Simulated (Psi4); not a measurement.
# GeHF (SMILES [F][GeH]): HF/def2-TZVPP

What is the vertical singlet–triplet gap of GeHF at HF/def2-TZVPP? 

Program for the calculation: Psi4 1.11.

2 further runs of the same task are left out: 1 that didn't finish, 1 set aside as unsound or not needed.

## (1) The molecule

GeHF has 3 atoms, charge 0, and is taken as a singlet. SMILES: `[F][GeH]`. The coordinates come from a PBE0-D4/def2-TZVP relaxation.

Bond lengths: F1–Ge2 1.757 Å, Ge2–H3 1.609 Å. Angles: F1–Ge2–H3 94.2°.

## (2) Energy and gradient at HF/def2-TZVPP

File fgeh.json:

```json
{
 "schema_name": "qcschema_input",
 "schema_version": 1,
 "molecule": {
  "schema_name": "qcschema_molecule",
  "schema_version": 2,
  "symbols": ["F", "Ge", "H"],
  "geometry": [1.27008493, 1.91353667, 0.88760436, -1.24325082, 0.36887454, -0.63419209, -0.0476211, -2.40505444, -0.27854563],
  "molecular_charge": 0,
  "molecular_multiplicity": 1,
  "fix_symmetry": "c1",
  "fix_com": true,
  "fix_orientation": true
 },
 "driver": "gradient",
 "model": {
  "method": "scf",
  "basis": "def2-TZVPP"
 },
 "keywords": {
  "puream": true,
  "e_convergence": 1e-09,
  "d_convergence": 1e-08,
  "scf_type": "pk"
 }
}
```

Launch:

```console
$ psi4 --qcschema fgeh.json -n 1 --memory 1600MB
```

stdout:

```text
[...]
  Running in c1 symmetry.
[...]
  Nuclear repulsion =   99.212640339823849
[...]
  Multiplicity = 1
[...]
  Nalpha       = 21
  Nbeta        = 21
[...]
    Number of basis functions: 93
[...]
   @RHF iter   1: -2174.38631906321098   -3.57965e+00   2.81610e-02 DIIS/ADIIS
[...]
   @RHF iter  12: -2175.43815232789802   -4.54747e-13   1.93804e-09 DIIS
[...]
    Orbital Energies [Eh]
    ---------------------
    Doubly Occupied:
       1A   -405.272532     2A    -52.177707     3A    -46.265650
       4A    -46.263972     5A    -46.263124     6A    -26.252378
       7A     -7.221575     8A     -5.198428     9A     -5.193191
      10A     -5.189354    11A     -1.681955    12A     -1.672143
      13A     -1.667282    14A     -1.666240    15A     -1.660019
      16A     -1.523480    17A     -0.722913    18A     -0.628349
      19A     -0.613736    20A     -0.550132    21A     -0.360289
[...]
  @RHF Final Energy: -2175.43815232789802
   => Energetics <=
    Nuclear Repulsion Energy =             99.2126403398238494
    One-Electron Energy =               -3233.2126848102780059
    Two-Electron Energy =                 958.5618921425561894
    Total Energy =                      -2175.4381523278980239
[...]
 Multipole Moments:
 ------------------------------------------------------------------------------------
     Multipole            Electronic (a.u.)      Nuclear  (a.u.)        Total (a.u.)
 ------------------------------------------------------------------------------------
 L = 1.  Multiply by 2.5417464519 to convert [e a0] to [Debye]
 Dipole X            :         27.7746016          -28.4008830           -0.6262814
 Dipole Y            :        -27.0175970           26.6207609           -0.3968362
 Dipole Z            :         12.2037945          -12.5842533           -0.3804588
 Magnitude           :                                                    0.8333404
[...]
  -Total Gradient:
     Atom            X                  Y                   Z
    ------   -----------------  -----------------  -----------------
       1        0.010132932871     0.005679544691     0.006077854063
       2       -0.012396270940    -0.001580479118    -0.006872015971
       3        0.002263338093    -0.004099065555     0.000794161931
[...]
```

The result, in JSON:

```text
{
 "driver": "gradient",
 "model": {
  "method": "scf",
  "basis": "def2-TZVPP"
 },
 "success": true,
 "return_result": [0.010132932870883071, 0.005679544691074595, 0.006077854063270188, -0.012396270939610765, -0.0015804791182547758, -0.006872015970578432, 0.00226333809346551, -0.00409906555537462, 0.0007941619310565702],
 "properties": {
  "calcinfo_nbasis": 93,
  "calcinfo_nmo": 93,
  "calcinfo_nalpha": 21,
  "calcinfo_nbeta": 21,
  "calcinfo_natom": 3,
  "nuclear_repulsion_energy": 99.21264033982385,
  "return_energy": -2175.438152327898,
  "return_gradient": [0.010132932870883071, 0.005679544691074595, 0.006077854063270188, -0.012396270939610765, -0.0015804791182547758, -0.006872015970578432, 0.00226333809346551, -0.00409906555537462, 0.0007941619310565702],
  "scf_one_electron_energy": -3233.212684810278,
  "scf_two_electron_energy": 958.5618921425562,
  "scf_dipole_moment": [-0.6262814010850235, -0.3968361506793201, -0.38045876956948455],
  "scf_total_energy": -2175.438152327898,
  "scf_total_gradient": [0.010132932870883071, 0.005679544691074595, 0.006077854063270188, -0.012396270939610765, -0.0015804791182547758, -0.006872015970578432, 0.00226333809346551, -0.00409906555537462, 0.0007941619310565702],
  "scf_iterations": 12
 }
}
```

It took 6 s on 1 thread of Intel Xeon 6975P-C (Granite Rapids), shared host; peak memory 0.36 GiB.

## (3) The triplet: the energy at UHF/def2-TZVPP

File input.in:

```
memory 1600 mb

molecule molecule1 {
  0 3
  F      0.672100     1.012600     0.469700
  Ge    -0.657900     0.195200    -0.335600
  H     -0.025200    -1.272700    -0.147400
  symmetry c1
}

set basis def2-TZVPP
set reference uhf
set puream true
set e_convergence 1e-09
set d_convergence 1e-08
set scf_type pk
set maxiter 200

e, wfn = energy("scf", return_wfn=True)
oeprop(wfn, "DIPOLE", "LOWDIN_CHARGES", "MULLIKEN_CHARGES", title="SCF")
print_variables()
```

Launch:

```console
$ psi4 -i input.in -o input.out -n 1
```

input.out:

```text
[...]
  Running in c1 symmetry.
[...]
  Nuclear repulsion =   99.212640357430828
[...]
  Multiplicity = 3
[...]
  Nalpha       = 22
  Nbeta        = 20
[...]
    Number of basis functions: 93
[...]
   @UHF iter   1: -2174.27940408873110   -3.47273e+00   2.83793e-02 DIIS/ADIIS
[...]
   @UHF iter  16: -2175.38521144016613   -3.18323e-12   4.50149e-09 DIIS
[...]
   @S^2 Observed:                2.015345012E+00
[...]
    Orbital Energies [Eh]
    ---------------------
    Alpha Occupied:
       1A   -405.281387     2A    -52.185575     3A    -46.274851
       4A    -46.273110     5A    -46.271754     6A    -26.253836
       7A     -7.233037     8A     -5.210008     9A     -5.207207
      10A     -5.202856    11A     -1.690994    12A     -1.677979
      13A     -1.677238    14A     -1.677067    15A     -1.675378
      16A     -1.529303    17A     -0.757701    18A     -0.635996
      19A     -0.633544    20A     -0.586495    21A     -0.452818
      22A     -0.303141
    Alpha Virtual:
      23A      0.086437    24A      0.136133    25A      0.245190
[...]
  @UHF Final Energy: -2175.38521144016613
   => Energetics <=
    Nuclear Repulsion Energy =             99.2126403574308284
    One-Electron Energy =               -3232.8734984155521488
    Two-Electron Energy =                 958.2756466179555446
    Total Energy =                      -2175.3852114401661311
  UHF NO Occupations:
  HONO-2 :   20  A 1.9933527
  HONO-1 :   21  A 1.0000000
[...]
 Multipole Moments:
 ------------------------------------------------------------------------------------
     Multipole            Electronic (a.u.)      Nuclear  (a.u.)        Total (a.u.)
 ------------------------------------------------------------------------------------
 L = 1.  Multiply by 2.5417464519 to convert [e a0] to [Debye]
 Dipole X            :         -3.0811821            2.1520645           -0.9291176
 Dipole Y            :          0.3793057           -0.7472827           -0.3679770
 Dipole Z            :          0.0000000           -0.0000000           -0.0000000
 Magnitude           :                                                    0.9993331
[...]
  Mulliken Charges: (a.u.)
   Center  Symbol    Alpha    Beta     Spin     Total
       1     F     4.76310  4.71768  0.04542 -0.48078
       2    GE    16.58836 14.93840  1.64996  0.47323
       3     H     0.64854  0.34392  0.30462  0.00755
   Total alpha = 22.00000, Total beta = 20.00000, Total charge = -0.00000
  Lowdin Charges: (a.u.)
   Center  Symbol    Alpha    Beta     Spin     Total
       1     F     4.66636  4.58966  0.07671 -0.25602
       2    GE    16.67910 14.94335  1.73576  0.37755
       3     H     0.65453  0.46700  0.18754 -0.12153
[...]
```

It took 3.6 s on 1 thread of Intel Xeon 6975P-C (Granite Rapids), shared host; peak memory 0.36 GiB.

## (4) What came out

Level: HF/def2-TZVPP.

| quantity | value |
| --- | --- |
| singlet: total energy | -2175.43815 Eh |
| singlet: dipole moment | 2.12 D |
| singlet: HOMO energy | -9.80 eV |
| singlet: LUMO energy | 0.28 eV |
| singlet: HOMO–LUMO gap | 10.09 eV |
| singlet: largest force on an atom | 0.733 eV/Å |
| triplet: total energy | -2175.38521 Eh |
| triplet: dipole moment | 2.54 D |
| triplet: HOMO energy (highest over α and β) | -8.25 eV |
| triplet: LUMO energy (lowest over α and β) | -0.84 eV |
| triplet: ⟨S²⟩ | 2.015 |
| vertical energy of the triplet above the singlet | 1.441 eV |

At this shape the triplet lies 1.44 eV (139 kJ/mol) above the singlet. The largest force (singlet) is 0.73 eV/Å: the shape isn't a stationary point for this species at this level. Mulliken charges (triplet) run from -0.48 on F1 to +0.47 on Ge2; they depend strongly on the basis.
